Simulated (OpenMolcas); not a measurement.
**A workflow on AlNH3OF (SMILES [NH2][Al]([OH])[F])**

Wanted: a series of 10 runs (HF/ANO-XS-MB, CASSCF(6,6)/ANO-XS-VDZP, RASSCF(6,8)/ANO-XS-VDZP, MC-PDFT[tPBE](6,6)/ANO-XS-VDZP, CASPT2(6,6)/ANO-XS-VDZP, CASPT2[IPEA 0](6,6)/ANO-XS-VDZP) of AlFH3NO. 

Program for the calculation: OpenMolcas 26.06.

1 further run of the same task is left out (it didn't finish).

## (1) The structure to begin with

The species is AlNH3OF (7 atoms), meant as a singlet with charge 0. As SMILES, `[NH2][Al]([OH])[F]`. The coordinates come from a PBE0-D4/def2-TZVP relaxation. This is one conformer, not always the lowest.

Bond lengths: N1–Al2 1.755 Å, Al2–O3 1.685 Å, Al2–F4 1.644 Å, N1–H5 1.006 Å, N1–H6 1.006 Å, O3–H7 0.954 Å. Angles: N1–Al2–O3 124.9°, N1–Al2–F4 118.1°, O3–Al2–F4 117.0°, Al2–N1–H5 123.7°, Al2–N1–H6 125.7°, Al2–O3–H7 124.9°, H5–N1–H6 110.6°.

## (2) The energy at HF/ANO-XS-MB (DKH2) (run 1)

Input file step1.inp:

```
>>> EXPORT MOLCAS_PRINT=2

&gateway
  coord
  7
  bohr
  N     -1.07676595     1.75139817    -1.00306663
  Al    -0.25190049    -1.19052746     0.28686043
  O      2.58590123    -1.89766297     1.54768570
  F     -2.39163738    -3.44326997     0.27684488
  H     -2.78394453     2.13576847    -1.74818564
  H      0.05593589     3.27357257    -1.10870232
  H      3.97825144    -0.75778018     1.66201413
  basis=ANO-XS-MB
  group=NoSym

&seward
  relativistic=R02E00

&scf
  prorbitals=1 1

&localisation
  occupied
  freeze
  pipek-mezey

&localisation
  fileorb=$Project.LocOrb
  virtual
  pipek-mezey
```

The run is started by

```sh
$ export MOLCAS_MEM=1860
$ pymolcas step1.inp > step1.log
```

Log:

```text
--- Start Module: gateway ---
[...]
--- Stop Module: gateway /rc=_RC_ALL_IS_WELL_ ---
[...]
      Basis functions           27
[...]
       Convergence after   9 Iterations
[...]
::    Total SCF energy                               -472.9192655435
[...]
      Total spin, S                                     0.0000000000
[...]
      Total electronic charge=   40.000000
      Total            charge=   -0.000000
[...]
      Dipole Moment (debye):
      Origin of the operator (angstrom)=   -0.1654   -0.6610    0.1507
                   X=  1.1954E+00               Y=  4.2544E+00               Z= -1.0091E+00           Total=  4.5329E+00
      Quadrupole Moment (debye*angstrom):
[...]
--- Start Module: localisation ---
[...]
--- Stop Module: localisation /rc=_RC_ALL_IS_WELL_ ---
--- Start Module: localisation ---
[...]
--- Stop Module: localisation /rc=_RC_ALL_IS_WELL_ ---
[...]
```

Run time: 2 s. Hardware: 1 thread of Intel Xeon Platinum 8375C at 2.90GHz (Ice Lake), shared host; peak memory 0.37 GiB.

## (3) The excited states at CASSCF(6,6)/ANO-XS-VDZP (DKH2, RICD fitting, 3 states averaged) (run 2)

Input file step2.inp:

```
&GATEWAY
  Coord
  7
  bohr
  N     -1.07676595     1.75139817    -1.00306663
  Al    -0.25190049    -1.19052746     0.28686043
  O      2.58590123    -1.89766297     1.54768570
  F     -2.39163738    -3.44326997     0.27684488
  H     -2.78394453     2.13576847    -1.74818564
  H      0.05593589     3.27357257    -1.10870232
  H      3.97825144    -0.75778018     1.66201413
  Basis=ANO-XS-MB
  Group=NoSym

&SEWARD
  Relativistic=R02E00

&RASSCF
  FileOrb=$CurrDir/step1.LocOrb
  Alter=3
  1 10 18
  1 12 20
  1 21 25
  Spin=1
  Nactel=6 0 0
  Inactive=17
  Ras2=6
  CIRoot=3 3 1
  OrbListing=Nothing
>>> COPY $Project.RunFile RUNFIL1
>>> COPY $Project.RasOrb INPORB

&GATEWAY
  Coord
  7
  bohr
  N     -1.07676595     1.75139817    -1.00306663
  Al    -0.25190049    -1.19052746     0.28686043
  O      2.58590123    -1.89766297     1.54768570
  F     -2.39163738    -3.44326997     0.27684488
  H     -2.78394453     2.13576847    -1.74818564
  H      0.05593589     3.27357257    -1.10870232
  H      3.97825144    -0.75778018     1.66201413
  Basis=ANO-XS-VDZP
  Group=NoSym
  RICD

&SEWARD
  Relativistic=R02E00
>>> COPY $Project.RunFile RUNFIL2

&EXPBAS

&RASSCF
  FileOrb=$Project.ExpOrb
  Spin=1
  Nactel=6 0 0
  Inactive=17
  Ras2=6
  CIRoot=3 3 1
  OrbListing=Nothing
```

The run is started by

```sh
$ export MOLCAS_MEM=1860
$ pymolcas step2.inp > step2.log
```

Log:

```text
[...]
      Basis functions           27
[...]
      Number of active orbitals                  6
[...]
      Spin quantum number                      0.0
[...]
      Active orbitals                            6
[...]
      Number of CSFs                           175
[...]
      Number of root(s) required                 3
[...]
      Convergence after 82 iterations
[...]
      Natural orbitals and occupation numbers for root  1
      sym 1:   1.990546   1.976927   1.987875   0.022741   0.013301   0.008609
      Natural orbitals and occupation numbers for root  2
      sym 1:   1.001192   1.978938   1.996869   0.021520   0.998566   0.002915
      Natural orbitals and occupation numbers for root  3
      sym 1:   1.237383   1.946851   1.981260   0.022297   0.049867   0.762342
      ************************************************************************************************************************
      *                                                    Final results                                                     *
[...]
::    RASSCF root number  1 Total energy:   -472.95104710
::    RASSCF root number  2 Total energy:   -472.61012824
::    RASSCF root number  3 Total energy:   -472.58576161
[...]
      Basis functions           75
[...]
      Convergence after 34 iterations
[...]
      Natural orbitals and occupation numbers for root  1
      sym 1:   1.981663   1.978514   1.997215   0.022100   0.002333   0.018175
      Natural orbitals and occupation numbers for root  2
      sym 1:   0.996828   1.981525   1.998952   0.018740   1.000069   0.003886
[...]
::    RASSCF root number  1 Total energy:   -473.20642288
::    RASSCF root number  2 Total energy:   -472.92442754
::    RASSCF root number  3 Total energy:   -472.90889168
[...]
      Total electronic charge=   40.000000
      Total            charge=   -0.000000
[...]
```

It took 15 s on 1 thread of Intel Xeon Platinum 8375C at 2.90GHz (Ice Lake), shared host; peak memory 0.37 GiB.

The roots found:

```csv
excited state,energy (eV)
1,7.673
2,8.096
```

Runs 3 to 8 aren't shown in full; the table further down has their settings and results.

## (4) The distorted shape: a single-point energy at CASPT2[IPEA 0](6,6)/ANO-XS-VDZP (DKH2, RICD fitting, ipea shift 0 Eh, pt2 variant SS, real shift 0.2 Eh) (run 9)

Input file step9.inp:

```
* AlFH3NO CASPT2

&GATEWAY
  Coord
  7
  angstrom
  N       -0.562315       0.987039      -0.477028
  Al      -0.193629      -0.599087       0.160194
  O        1.383033      -0.968269       0.829729
  F       -1.264507      -1.731239       0.153124
  H       -1.595992       1.118091      -0.946418
  H        0.003955       1.710322      -0.584318
  H        2.142114      -0.499522       0.920971
  Basis
  ANO-XS-VDZP
  Group
  NoSym
  RICD

&SEWARD
  Relativistic
  R02E00

&RASSCF
  FileOrb
  $CurrDir/step2.RasOrb
  Spin
  1
  Nactel
  6 0 0
  Inactive
  17
  Ras2
  6
  OrbListing
  Nothing

&CASPT2
  IPEA
  0
  Shift
  0.2
```

The run is started by

```sh
$ export MOLCAS_MEM=1860
$ pymolcas step9.inp > step9.log
```

Log:

```text
--- Start Module: gateway ---
[...]
--- Stop Module: gateway /rc=_RC_ALL_IS_WELL_ ---
[...]
      Basis functions           75
[...]
      Number of active orbitals                  6
[...]
      Spin quantum number                      0.0
[...]
      Active orbitals                            6
[...]
      Number of CSFs                           175
[...]
      Number of root(s) required                 1
[...]
      Convergence after 19 iterations
[...]
      printout of CI-coefficients larger than  0.05 for root  1
      energy=    -473.221750
      conf/sym  111111     Coeff  Weight
             1  222000  -0.98441 0.96906
            13  220020   0.07095 0.00503
            27  u2d0ud  -0.06137 0.00377
            29  202200   0.06675 0.00446
            46  022002   0.06560 0.00430
            52  u2u0dd  -0.05144 0.00265
      Natural orbitals and occupation numbers for root  1
      sym 1:   1.978729   1.980519   1.977700   0.019565   0.022526   0.020961
      ************************************************************************************************************************
      *                                                    Final results                                                     *
[...]
::    RASSCF root number  1 Total energy:   -473.22174997
[...]
      Total electronic charge=   40.000000
      Total            charge=   -0.000000
[...]
      Dipole Moment (debye):
      Origin of the operator (angstrom)=   -0.1829   -0.6123    0.1672
                   X=  8.1416E-01               Y=  2.7630E+00               Z= -8.4590E-01           Total=  3.0021E+00
      Quadrupole Moment (debye*angstrom):
[...]
      E2 (Variational):          -0.5110809219
      Total energy:            -473.7328308932
[...]
      Reference weight:           0.89628
[...]
::    CASPT2 Root  1     Total energy:   -473.73283089
[...]
```

Run time: 6.9 s. Hardware: 1 thread of Intel Xeon Platinum 8375C at 2.90GHz (Ice Lake), shared host; peak memory 0.085 GiB.

## (5) An energy scan at CASPT2[IPEA 0](6,6)/ANO-XS-VDZP (DKH2, RICD fitting, ipea shift 0 Eh, pt2 variant SS, real shift 0.1 Eh) (run 10)

Input file step10.inp:

```
>>> COPY $CurrDir/step2.RasOrb $Project.RasOrb
>>> ForEach K in (1, 2, 3, 4, 5, 6, 7, 8)

&GATEWAY
  Coord=$CurrDir/point$K.xyz
  Basis=ANO-XS-VDZP
  Group=NoSym
  RICD

&SEWARD
  Relativistic=R02E00

&RASSCF
  FileOrb=$Project.RasOrb
  Spin=1
  Nactel=6 0 0
  Inactive=17
  Ras2=6
  OrbListing=Nothing

&CASPT2
  IPEA=0
  Shift=0.1
>>> EndDo
```

The run is started by

```sh
$ export MOLCAS_MEM=1860
$ pymolcas step10.inp > step10.log
```

Log:

```text
[...]
      Basis functions           75
[...]
      Number of active orbitals                  6
[...]
      Spin quantum number                      0.0
[...]
      Active orbitals                            6
[...]
      Number of CSFs                           175
[...]
      Number of root(s) required                 1
[...]
      Convergence after 19 iterations
[...]
      Natural orbitals and occupation numbers for root  1
      sym 1:   1.978295   1.977192   1.978341   0.021376   0.023439   0.021357
      ************************************************************************************************************************
      *                                                    Final results                                                     *
[...]
::    RASSCF root number  1 Total energy:   -473.25684662
[...]
      E2 (Variational):          -0.5123902525
[...]
::    CASPT2 Root  1     Total energy:   -473.76923687
[...]
      Convergence after 14 iterations
[...]
      Natural orbitals and occupation numbers for root  1
      sym 1:   1.977400   1.971237   1.977482   0.022348   0.029353   0.022179
      ************************************************************************************************************************
      *                                                    Final results                                                     *
[...]
      Convergence after 16 iterations
[...]
      Convergence after 16 iterations
[...]
      Convergence after 16 iterations
[...]
::    RASSCF root number  1 Total energy:   -473.07541431
[...]
::    CASPT2 Root  1     Total energy:   -473.58617065
[...]
      Convergence after 15 iterations
[...]
::    RASSCF root number  1 Total energy:   -473.06905159
[...]
      E2 (Variational):          -0.5105343412
      Total energy:            -473.5795859270
[...]
::    CASPT2 Root  1     Total energy:   -473.57958593
[...]
```

Wall time 46 s (1 thread of Intel Xeon Platinum 8375C at 2.90GHz (Ice Lake), shared host); peak memory 0.085 GiB.

The scan, from its lowest point:

```csv
H7–O3 (Å),energy (kJ/mol)
0.954,0.0
1.050,19.3
1.193,91.0
1.384,206.5
1.622,330.4
1.908,426.5
2.290,480.6
2.862,497.9
```

## (6) Overview of the runs

```csv
run,level,integral approximation,task,partner,energy (Eh),dipole moment (D) of the reference,wall time
1,HF/ANO-XS-MB (DKH2),none,energy,base,-472.919266,4.53,2 s
2,"CASSCF(6,6)/ANO-XS-VDZP (DKH2, RICD fitting, 3 states averaged)",RICD,excited,base,-473.206423,3.79,15 s
3,"RASSCF(6,8)/ANO-XS-VDZP (DKH2, RICD fitting, 3 states averaged)",RICD,excited,base,-473.226793,3.76,14 s
4,"MC-PDFT[tPBE](6,6)/ANO-XS-VDZP (DKH2, RICD fitting)",RICD,gradient,base,-474.376148,3.73,16 s
5,"CASPT2(6,6)/ANO-XS-VDZP (DKH2, RICD fitting, ipea shift 0.25 Eh, pt2 variant MS, 4 states averaged)",RICD,excited,base,-473.762788,3.88,13 s
6,"CASPT2[IPEA 0](6,6)/ANO-XS-VDZP (DKH2, RICD fitting, ipea shift 0 Eh, pt2 variant SS, real shift 0.1 Eh)",RICD,scan,base,-473.769237,–,46 s
7,"CASSCF(6,6)/ANO-XS-VDZP (DKH2, RICD fitting, 3 states averaged, root 1)",RICD,gradient,base,-473.206423,3.79,6.6 s
8,"CASPT2(6,6)/ANO-XS-VDZP (DKH2, RICD fitting, ipea shift 0.25 Eh, pt2 variant XDW, 3 states averaged, weight exponent 10)",RICD,excited,base,-473.763186,3.79,9 s
9,"CASPT2[IPEA 0](6,6)/ANO-XS-VDZP (DKH2, RICD fitting, ipea shift 0 Eh, pt2 variant SS, real shift 0.2 Eh)",RICD,energy,rattled,-473.732831,3.00,6.9 s
10,"CASPT2[IPEA 0](6,6)/ANO-XS-VDZP (DKH2, RICD fitting, ipea shift 0 Eh, pt2 variant SS, real shift 0.1 Eh)",RICD,scan,base,-473.769237,–,46 s
```

## (7) What came out

| quantity | value |
| --- | --- |
| run 10, CASPT2[IPEA 0](6,6)/ANO-XS-VDZP: lowest energy of the scan | -473.76924 Eh |

In run 1 the basis is minimal, so the values are rough. All runs together took 2.9 min, the longest 46 s.
